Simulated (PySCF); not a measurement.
# TPSSh/def2-SVPD (core potential) run of CdN2H4 (SMILES [NH2][Cd][NH2])

What is the vertical ionisation energy of CdN2H4 at TPSSh/def2-SVPD (core potential)? Input form: a Python script.

The results are computed with PySCF 2.14.0.

## (1) Starting point

CdN2H4 has 7 atoms, charge 0, and is taken as a singlet. SMILES: `[NH2][Cd][NH2]`. The coordinates come from a PBE0-D4/def2-TZVP relaxation.

Bond lengths: N1–Cd2 2.005 Å, Cd2–N3 2.005 Å, N1–H4 1.013 Å, N1–H5 1.013 Å, N3–H6 1.013 Å, N3–H7 1.013 Å. Angles: N1–Cd2–N3 173.5°, Cd2–N1–H4 113.2°, Cd2–N1–H5 113.2°, Cd2–N3–H6 113.2°, Cd2–N3–H7 113.2°, H4–N1–H5 106.6°, H6–N3–H7 106.6°.

## (2) A single-point energy at TPSSh/def2-SVPD (core potential)

File geometry.xyz:

```xyz
7

N     -1.855800     0.221000    -0.740100
Cd    -0.034600    -0.022000     0.061400
N      1.679500    -0.333300     1.053000
H     -2.304300    -0.654300    -0.983100
H     -1.849000     0.785600    -1.580900
H      1.875600     0.381200     1.744000
H      2.488700    -0.378100     0.445700
```

File job.py:

```python
from pyscf import gto, dft

system = gto.M(
    atom='geometry.xyz',
    spin=0,
    charge=0,
    verbose=3,
    basis='def2-svpd',
    ecp={'Cd': 'def2-svp'},
    max_memory=1860,
)

mf = dft.RKS(system)
mf.xc = 'tpssh'
mf.conv_tol = 1e-10
mf.grids.level = 4
mf.kernel()
if not mf.converged:
    mf = mf.newton().run(mf.mo_coeff, mf.mo_occ)

energy = mf.e_tot
print('E(%s) = %.9f' % ('TPSSH', energy))
```

Launch:

```bash
$ OMP_NUM_THREADS=1 python job.py
```

Log:

```text
converged SCF energy = -279.488790910155
E(TPSSH) = -279.488790910
```

Wall time 18 s (1 thread of Intel Xeon Platinum 8488C (Sapphire Rapids), shared host); peak memory 0.57 GiB.

## (3) The doublet cation, same level

File job.py:

```python
from pyscf import gto, dft

mol = gto.M(
    atom='''
N       -1.855800       0.221000      -0.740100
Cd      -0.034600      -0.022000       0.061400
N        1.679500      -0.333300       1.053000
H       -2.304300      -0.654300      -0.983100
H       -1.849000       0.785600      -1.580900
H        1.875600       0.381200       1.744000
H        2.488700      -0.378100       0.445700
''',
    charge=1,
    verbose=3,
    basis='def2-svpd',
    ecp={'Cd': 'def2-svp'},
    spin=1,
    max_memory=1860,
)

mf = dft.UKS(mol)
mf.xc = 'tpssh'
mf.conv_tol = 1e-10
mf.grids.level = 4
mf.kernel()
if not mf.converged:
    mf = mf.newton().run(mf.mo_coeff, mf.mo_occ)

e_final = mf.e_tot
print('Final energy', e_final)
```

Launch:

```bash
$ OMP_NUM_THREADS=1 python job.py
```

Log:

```text
SCF not converged.
SCF energy = -279.177212489042 after 50 cycles  <S^2> = 0.77412756  2S+1 = 2.0239838
converged SCF energy = -279.177212493156  <S^2> = 0.77412752  2S+1 = 2.0239837
Final energy -279.1772124931564
```

Wall time 54 s (1 thread of Intel Xeon Platinum 8488C (Sapphire Rapids), shared host); peak memory 0.87 GiB.

## (4) Outcome

At TPSSh/def2-SVPD (core potential):

| quantity | value |
| --- | --- |
| singlet CdN2H4: total energy | -279.48879 Eh |
| singlet CdN2H4: dipole moment | 1.41 D |
| singlet CdN2H4: HOMO energy | -5.98 eV |
| singlet CdN2H4: LUMO energy | -0.89 eV |
| singlet CdN2H4: HOMO–LUMO gap | 5.09 eV |
| doublet cation: total energy | -279.17721 Eh |
| doublet cation: HOMO energy (highest over α and β) | -11.70 eV |
| doublet cation: LUMO energy (lowest over α and β) | -11.00 eV |
| doublet cation: ⟨S²⟩ | 0.774 |
| vertical ionisation energy (to the doublet cation) | 8.478 eV |

**Reading.** Removing an electron at fixed nuclei costs 8.48 eV (196 kcal/mol). −ε(HOMO) before ionisation, 5.98 eV, is 2.50 eV below this ionisation energy. Mulliken charges (singlet CdN2H4) run from -0.17 on N1 to +0.59 on Cd2; in a basis this large or diffuse they mean little.
